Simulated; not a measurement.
# Mo3W: one candidate structure, part 4 of 4

Aim: relax Mo3W from this start, Na3As type (P6_3/mmc, No. 194), and see where it ends.

DFT PBE, scalar-relativistic, plane waves, PAW. Earlier steps stand in the parts before.

## (5) The same system, input altered


File input.yaml:

```yaml
crystal:
  lattice:
    - [4.5340485779, 0.0, 0.0]
    - [-2.2670242889, 3.9266012505, 0.0]
    - [0.0, 0.0, 7.6830064037]
  atoms:
    - { symbol: Mo, position: [0.0, 0.0, 0.25] }
    - { symbol: Mo, position: [0.0, 0.0, 0.75] }
    - { symbol: Mo, position: [0.3333333333, 0.6666666667, 0.5723689069] }
    - { symbol: Mo, position: [0.6666666667, 0.3333333333, 0.0723689069] }
    - { symbol: Mo, position: [0.3333333333, 0.6666666667, 0.9276310931] }
    - { symbol: Mo, position: [0.6666666667, 0.3333333333, 0.4276310931] }
    - { symbol: W, position: [0.3333333333, 0.6666666667, 0.25] }
    - { symbol: W, position: [0.6666666667, 0.3333333333, 0.75] }
basis:
  ecutwfc: 420
kpoints:
  mp_grid: { grid: [12, 12, 6] }
hamiltonian:
  xc: b3-lyp
scf:
  occupations: { method: gaussian, width: 0.1 }
  max_iter: 100
output:
  forces: true
  eigenvalues: true
  stress: true
```

Launch:

```
> dft run input.yaml --threads 1 --pin off --max-ram 2560MiB --backend cpu --events-out ev --progress --plain --runs-dir out
```

The program printed:

```text
Error: YAML parse error: error: line 20 column 7: hamiltonian.xc: unknown variant `b3-lyp`, expected one of `lda`, `lda-pw`, `pw92`, `pbe`, `pbesol`, `rpbe`, `revpbe`, `blyp`, `pbe0`, `revpbe0`, `b3lyp`, `b3lyp5`, `hse06`, `wpbeh`, `hiss`, `lc_wpbe`, `cam_b3lyp`, `hf`, `r2scan`, `r2scanh`, `r2scan0`, `r2scan50`
  --> <input>:20:7
   |
18 |   mp_grid: { grid: [12, 12, 6] }
19 | hamiltonian:
20 |   xc: b3-lyp
   |       ^ hamiltonian.xc: unknown variant `b3-lyp`, expected one of `lda`, `lda-pw`, `pw92`, `pbe`, `pbesol`, `rpbe`, `revpbe`, `blyp`, `pbe0`, `revpbe0`, `b3lyp`, `b3lyp5`, `hse06`, `wpbeh`, `hiss`, `lc_wpbe`, `cam_b3lyp`, `hf`, `r2scan`, `r2scanh`, `r2scan0`, `r2scan50`
21 | scf:
22 |   occupations: { method: gaussian, width: 0.1 }
   |
```

Wall time 0.02 s (1 thread of Intel Xeon 6975P-C (Granite Rapids), shared host); peak memory 0.025 GiB.

## (6) What went wrong

The program refused the input before any cycle. It says: «line 20 column 7: hamiltonian.xc: unknown variant `b3-lyp`, expected one of `lda`, `lda-pw`, `pw92`, `pbe`, `pbesol`, `rpbe`, `revpbe`, `blyp`, ...»

The suspect setting: hamiltonian.xc is b3-lyp. The functional or method isn't one that the program knows by that name.

Fix: set hamiltonian.xc to pbe. Any name on the list would pass the check; a listed functional of a like name need not be the same functional.

## (7) Results

This closing draws on all 4 parts. Changes of volume or cell count from the first structure of part 1.

Formation energies count from the elements, computed with the same settings in runs not shown here.

| quantity | value |
| --- | --- |
| cell | a = 4.534 Å, b = 4.534 Å, c = 7.683 Å, α = 90.00°, β = 90.00°, γ = 120.00° |
| space group | P6_3/mmc (No. 194) |
| volume | 17.10 Å³/atom |
| gap on the mesh | none (metal) |
| formation energy from the elements | +0.628 eV/atom |

The space group stayed P6_3/mmc, and from the first guess the volume went from 17.41 to 17.10 Å³/atom. The formation energy of +0.63 eV/atom is positive, so the elements lie lower than this structure; another structure of the compound can lie lower. The runs treat W without spin-orbit coupling.
